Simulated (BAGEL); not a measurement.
# C2F3Si (SMILES [C]#C[Si](F)(F)F) at UHF/cc-pVDZ (density fitting with qzvpp-jkfit)

What is the vertical ionisation energy of C2F3Si at UHF/cc-pVDZ (density fitting with qzvpp-jkfit)? 

The results are computed with BAGEL 1.2.2.

7 further runs of the same task are left out: 6 that didn't finish, 1 set aside as unsound or not needed.

## (1) The structure to begin with

C2F3Si has 6 atoms, charge 0, and is taken as a doublet. SMILES: `[C]#C[Si](F)(F)F`. The coordinates come from a PBE0-D4/def2-TZVP relaxation.

Bond lengths: C1–C2 1.209 Å, C2–Si3 1.796 Å, Si3–F4 1.568 Å, Si3–F5 1.568 Å, Si3–F6 1.568 Å. Angles: C1–C2–Si3 180.0°, C2–Si3–F4 110.5°, C2–Si3–F5 110.4°, C2–Si3–F6 110.5°, F4–Si3–F5 108.5°, F4–Si3–F6 108.5°, F5–Si3–F6 108.5°.

## (2) A single-point energy at UHF/cc-pVDZ (density fitting with qzvpp-jkfit)

Input file input.json:

```json
{ "bagel" : [

{
  "title" : "molecule",
  "basis" : "cc-pvdz.json",
  "df_basis" : "qzvpp-jkfit",
  "angstrom" : "true",
  "geometry" : [
    { "atom" : "C", "xyz" : [      -0.330200,      -2.361200,       0.703200 ] },
    { "atom" : "C", "xyz" : [      -0.165800,      -1.214800,       0.356500 ] },
    { "atom" : "Si", "xyz" : [       0.078600,       0.488400,      -0.158600 ] },
    { "atom" : "F", "xyz" : [      -1.011900,       0.906200,      -1.204900 ] },
    { "atom" : "F", "xyz" : [       1.491100,       0.664500,      -0.816000 ] },
    { "atom" : "F", "xyz" : [      -0.019800,       1.452900,       1.073600 ] }
  ]
},

{
  "title" : "uhf",
  "nopen" : 1
},

{
  "title" : "print",
  "file" : "orbitals.molden",
  "orbitals" : "true"
}

]}
```

The basis set cc-pVDZ is read from a file made from the Basis Set Exchange's data (not shown).

The run is started by

```console
$ BAGEL_NUM_THREADS=1 BAGEL input.json > input.out
```

What it wrote:

```text
* using 1 threads per process

  ===============================================================
  ===============================================================

  *** Geometry ***

  { "atom" : "C", "xyz" : [     -0.623988,     -4.462021,      1.328855 ] },
  { "atom" : "C", "xyz" : [     -0.313317,     -2.295639,      0.673687 ] },
  { "atom" : "Si", "xyz" : [      0.148532,      0.922942,     -0.299711 ] },
  { "atom" : "F", "xyz" : [     -1.912214,      1.712470,     -2.276931 ] },
  { "atom" : "F", "xyz" : [      2.817771,      1.255723,     -1.542017 ] },
  { "atom" : "F", "xyz" : [     -0.037417,      2.745583,      2.028810 ] },

  Number of auxiliary basis functions:      509

  Since a DF basis is specified, we compute 2- and 3-index integrals:
    o Being stored without compression. Storage requirement is 0.032 GB

  Number of basis functions:       88
  Number of electrons      :       53

    * METHOD: MOLECULE                             0.28

  *** Open-shell HF ***

  === Nuclear Repulsion ===
   286.6990504610

      * DIIS with orbital gradients will be used.

  === UHF iteration (cc-pvdz.json) ===
      0       -662.71264167          0.03224096           0.21
      1       -662.91722855          0.02071645           0.20
      2       -662.98738211          0.01270153           0.20
      3       -663.02652717          0.00183932           0.20
      4       -663.02955272          0.00117667           0.19
      5       -663.03193314          0.00060579           0.20
      6       -663.03433608          0.00028176           0.20
      7       -663.03705358          0.00017770           0.19
      8       -663.03932629          0.00012066           0.20
      9       -663.04058873          0.00007754           0.20
     10       -663.04065062          0.00003268           0.20
     11       -663.04065313          0.00002709           0.20
     12       -663.04065817          0.00000366           0.19
     13       -663.04065821          0.00000086           0.19
     14       -663.04065821          0.00000037           0.19
     15       -663.04065822          0.00000024           0.19
     16       -663.04065822          0.00000015           0.18
     17       -663.04065822          0.00000004           0.19
     18       -663.04065822          0.00000002           0.20
     19       -663.04065822          0.00000001           0.19
    * SCF iteration converged.

    * S^2 (UHF) is 1.1829

    * Permanent dipole moment:
           (    0.102555,     0.715270,    -0.216537) a.u.

    * METHOD: UHF                                  4.14

    * METHOD: PRINT                                0.02

  ===============================================================
```

It took 4.8 s on 1 thread of Arm Neoverse V1, shared host; peak memory 0.13 GiB.

## (3) The singlet cation, same level

Input file calc.json:

```json
{ "bagel" : [

{
  "title" : "molecule",
  "basis" : "cc-pvdz.json",
  "df_basis" : "qzvpp-jkfit",
  "angstrom" : "true",
  "geometry" : [
    { "atom" : "C", "xyz" : [   -0.330200,   -2.361200,    0.703200 ] },
    { "atom" : "C", "xyz" : [   -0.165800,   -1.214800,    0.356500 ] },
    { "atom" : "Si", "xyz" : [    0.078600,    0.488400,   -0.158600 ] },
    { "atom" : "F", "xyz" : [   -1.011900,    0.906200,   -1.204900 ] },
    { "atom" : "F", "xyz" : [    1.491100,    0.664500,   -0.816000 ] },
    { "atom" : "F", "xyz" : [   -0.019800,    1.452900,    1.073600 ] }
  ]
},
{ "title" : "hf", "charge" : 1 },
{ "title" : "print", "file" : "orbitals.molden", "orbitals" : "true" }

]}
```

The basis set cc-pVDZ is read from a file made from the Basis Set Exchange's data (not shown).

The run is started by

```console
$ BAGEL_NUM_THREADS=1 BAGEL calc.json > calc.out
```

What it wrote:

```text
* using 1 threads per process

  ===============================================================
  ===============================================================

  *** Geometry ***

  { "atom" : "C", "xyz" : [     -0.623988,     -4.462021,      1.328855 ] },
  { "atom" : "C", "xyz" : [     -0.313317,     -2.295639,      0.673687 ] },
  { "atom" : "Si", "xyz" : [      0.148532,      0.922942,     -0.299711 ] },
  { "atom" : "F", "xyz" : [     -1.912214,      1.712470,     -2.276931 ] },
  { "atom" : "F", "xyz" : [      2.817771,      1.255723,     -1.542017 ] },
  { "atom" : "F", "xyz" : [     -0.037417,      2.745583,      2.028810 ] },

  Number of auxiliary basis functions:      509

  Since a DF basis is specified, we compute 2- and 3-index integrals:
    o Being stored without compression. Storage requirement is 0.032 GB

  Number of basis functions:       88
  Number of electrons      :       53

    * METHOD: MOLECULE                             0.27

  *** RHF ***

  === Nuclear Repulsion ===
   286.6990504610

      * DIIS with orbital gradients will be used.

  === RHF iteration (cc-pvdz.json) ===
      0       -662.09244656          0.02022290           0.09
      1       -662.09654131          0.02246067           0.09
      2       -662.45300006          0.00557833           0.08
      3       -662.47015885          0.00199514           0.08
      4       -662.47723791          0.00086696           0.08
      5       -662.47912328          0.00038937           0.08
      6       -662.47934071          0.00014846           0.08
      7       -662.47937919          0.00005293           0.09
      8       -662.47938137          0.00001098           0.09
      9       -662.47938147          0.00000403           0.08
     10       -662.47938149          0.00000104           0.09
     11       -662.47938149          0.00000062           0.08
     12       -662.47938149          0.00000064           0.09
     13       -662.47938149          0.00000060           0.09
     14       -662.47938148          0.00000042           0.09
     15       -662.47938148          0.00000011           0.09
     16       -662.47938148          0.00000005           0.09
     17       -662.47938148          0.00000002           0.09
     18       -662.47938148          0.00000001           0.09
    * SCF iteration converged.

    * Permanent dipole moment:
           (    0.622215,     4.337767,    -1.312142) a.u.

    * METHOD: HF                                   1.85

    * METHOD: PRINT                                0.02

  ===============================================================
```

It took 2.3 s on 1 thread of Arm Neoverse V1, shared host; peak memory 0.13 GiB.

## (4) Outcome

Level: UHF/cc-pVDZ (density fitting with qzvpp-jkfit).

| quantity | value |
| --- | --- |
| doublet C2F3Si: total energy | -663.04066 Eh |
| doublet C2F3Si: dipole moment | 1.92 D |
| doublet C2F3Si: ⟨S²⟩ | 1.183 |
| singlet cation: total energy | -662.47938 Eh |
| singlet cation: HOMO energy | -21.69 eV |
| singlet cation: LUMO energy | -12.53 eV |
| singlet cation: HOMO–LUMO gap | 9.16 eV |
| vertical ionisation energy (to the singlet cation) | 15.273 eV |

**Reading.** Removing an electron at fixed nuclei costs 15.27 eV (1474 kJ/mol). Only the singlet of the ionised species was computed; a triplet could lie lower. ⟨S²⟩ (doublet C2F3Si) is 1.18 where a pure doublet has 0.75: the reference is spin-contaminated.
